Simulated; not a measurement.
**Yb in [Kr] 4d10 4f14 5s2 5p4 6s2 5f2: an all-electron calculation**

Aim: the levels, the sizes of the orbitals and the parts of the energy of neutral ytterbium.

The numbers are computed with a radial shooting solver on a logarithmic mesh, Libxc functionals (Dirac Kohn-Sham, exchange-only B88, spin-unpolarised, spherical densities, point nucleus; open shells fill j = l - 1/2 first), except any that are marked as measured or tabulated.

## Step 1: The system

* element: ytterbium (Z = 70)
* charge: 0
* electrons: 70
* configuration: [Kr] 4d10 4f14 5s2 5p4 6s2 5f2

In the logs a row gives level, spin channel, occupation and eigenvalue; Etot, Ekin, Encl (electron-nucleus), Eh (Hartree) and Exc are energies, all in hartree; err is the last residual, it the number of iterations.

## Step 2: The calculation

The run's settings:

```text
Z 70
configuration [Kr] 4d10 4f14 5s2 5p4 6s2 5f2 5d0 6p0 7s0 6f0
relativity Dirac
functional b88,
spin unpolarised
j_filling energy
nucleus point
c 137.035999084
```

Command:

```
python run_ks.py task.json out
```

All runs below come from this command, one after another.

Standard output:

```text
1s1/2   1   2.0000       -2248.87112036
2s1/2   1   2.0000        -381.34988417
2p1/2   1   2.0000        -363.75747783
2p3/2   1   4.0000        -325.26050468
3s1/2   1   2.0000         -86.44730267
3p1/2   1   2.0000         -78.68982093
3p3/2   1   4.0000         -70.51845971
3d3/2   1   4.0000         -57.32563153
3d5/2   1   6.0000         -55.54003378
4s1/2   1   2.0000         -17.53716009
4p1/2   1   2.0000         -14.40048620
4p3/2   1   4.0000         -12.55314906
4d3/2   1   4.0000          -7.39870211
4d5/2   1   6.0000          -7.06293785
4f5/2   1   6.0000          -0.80631591
4f7/2   1   8.0000          -0.75697546
5s1/2   1   2.0000          -2.68207521
5p1/2   1   2.0000          -1.81080400
5p3/2   1   2.0000          -1.56691724
6s1/2   1   2.0000          -0.45841841
5f5/2   1   2.0000          -0.01099591
5f7/2   1   0.0000          -0.01093416
5d3/2   1   0.0000          -0.47992691
5d5/2   1   0.0000          -0.45971591
6p1/2   1   0.0000          -0.27976798
6p3/2   1   0.0000          -0.24848130
7s1/2   1   0.0000          -0.09414618
6f5/2   1   0.0000           0.00007092
6f7/2   1   0.0000           0.00007105
Etot -14070.624320118326
Ekin 15639.876740331183
Encl -34905.65167885207
Eh 5486.222407734855
Exc -291.07178933229704
err 1.98696934394245e-09
it 18
```

Wall time 0.23 s (1 thread of Arm Neoverse V2, shared host); peak memory 0.24 GiB.

Residual by iteration: 6.0e+00, 2.4e+00, 8.9e-01, 5.7e-01, 2.9e-01, 1.4e-01, 5.0e-02, 1.3e-02, 2.8e-04, 8.1e-04, 3.8e-05, 5.3e-05, 2.4e-06, 1.8e-07, 9.6e-08, 2.2e-08, 2.0e-09, 2.0e-09.

## Step 3: Shells

Sizes of the orbitals, from the radial functions (bohr):

```csv
level,occupation,energy (eV),<r>,outermost maximum (interpolated),90 % within,nodes
1s1/2,2,-61195,0.01966,0.0124,0.0357,0
2s1/2,2,-10377.1,0.08273,0.0708,0.129,1
2p1/2,2,-9898.3,0.06871,0.0530,0.114,0
2p3/2,4,-8850.8,0.07621,0.0594,0.124,0
3s1/2,2,-2352.4,0.2162,0.200,0.318,2
3p1/2,2,-2141.3,0.2060,0.187,0.310,1
3p3/2,4,-1918.9,0.2201,0.201,0.329,1
3d3/2,4,-1559.9,0.1935,0.158,0.301,0
3d5/2,6,-1511.3,0.1978,0.162,0.307,0
4s1/2,2,-477.21,0.4880,0.456,0.702,3
4p1/2,2,-391.86,0.4959,0.457,0.723,2
4p3/2,4,-341.59,0.5285,0.485,0.770,2
4d3/2,4,-201.33,0.5541,0.486,0.834,1
4d5/2,6,-192.19,0.5657,0.495,0.852,1
5s1/2,2,-72.983,1.190,1.07,1.71,4
5p1/2,2,-49.274,1.324,1.16,1.94,3
5p3/2,2,-42.638,1.425,1.24,2.08,3
4f5/2,6,-21.941,0.7461,0.481,1.29,0
4f7/2,8,-20.598,0.7614,0.487,1.32,0
5d3/2,0,-13.059,2.078,1.66,3.20,2
5d5/2,0,-12.510,2.130,1.70,3.28,2
6s1/2,2,-12.474,3.027,2.72,4.35,5
6p1/2,0,-7.613,3.627,3.21,5.26,4
6p3/2,0,-6.762,3.865,3.42,5.60,4
7s1/2,0,-2.562,7.268,6.68,10.4,6
5f5/2,2,-0.299,10.91,8.97,17.2,1
5f7/2,0,-0.298,10.94,8.99,17.3,1
```

The radial density on a logarithmic grid:

```csv
r (bohr),4πr²ρ (e/bohr)
0.000855,4.802
0.00143,10.68
0.00240,22.77
0.00404,44.24
0.00679,73.68
0.0113,95.91
0.0191,92.24
0.0321,90.23
0.0539,123.8
0.0900,104.4
0.151,111.1
0.255,71.49
0.428,64.48
0.714,34.85
1.20,11.49
2.02,2.404
3.40,0.7806
5.72,0.1667
9.54,0.1879
16.1,0.06807
```

Radial Coulomb (F) and exchange (G) integrals, eV:

```csv
integral,shells,value
F0,"5f5/2, 5f5/2",2.267
F2,"5f5/2, 5f5/2",1.119
F4,"5f5/2, 5f5/2",0.713
F6,"5f5/2, 5f5/2",0.517
F0,"5f5/2, 6s1/2",3.032
G3,"5f5/2, 6s1/2",0.230
F0,"5f5/2, 4f7/2",3.084
F2,"5f5/2, 4f7/2",0.076
F4,"5f5/2, 4f7/2",0.017
F6,"5f5/2, 4f7/2",0.010
```

X-ray form factor f at sin θ/λ (1/Å): 0.05: 67.28, 0.15: 61.85, 0.25: 55.46, 0.4: 46.15, 0.6: 36.00, 1: 23.47, 1.5: 16.55.

## Step 4: Results

```
                        quantity                   value
                    total energy     -14070.6243 hartree
exchange-correlation share of it                  2.07 %
                            −T/E                  1.1115
          highest occupied level        5f5/2, -0.299 eV
    most extended occupied level  5f5/2, <r> = 10.9 bohr
 radius at density 0.001 e/bohr³               4.66 bohr
    maxima of the radial density                       5
```

The radial density shows 5 maxima for 6 occupied principal shells; where shells overlap, one shows as a shoulder or not at all. −T/E is 1.112: with relativity the kinetic term as defined here no longer equals −E. This is not the tabulated ground configuration, so its levels and sizes aren't those of the ground state, and no measured value stands beside it.
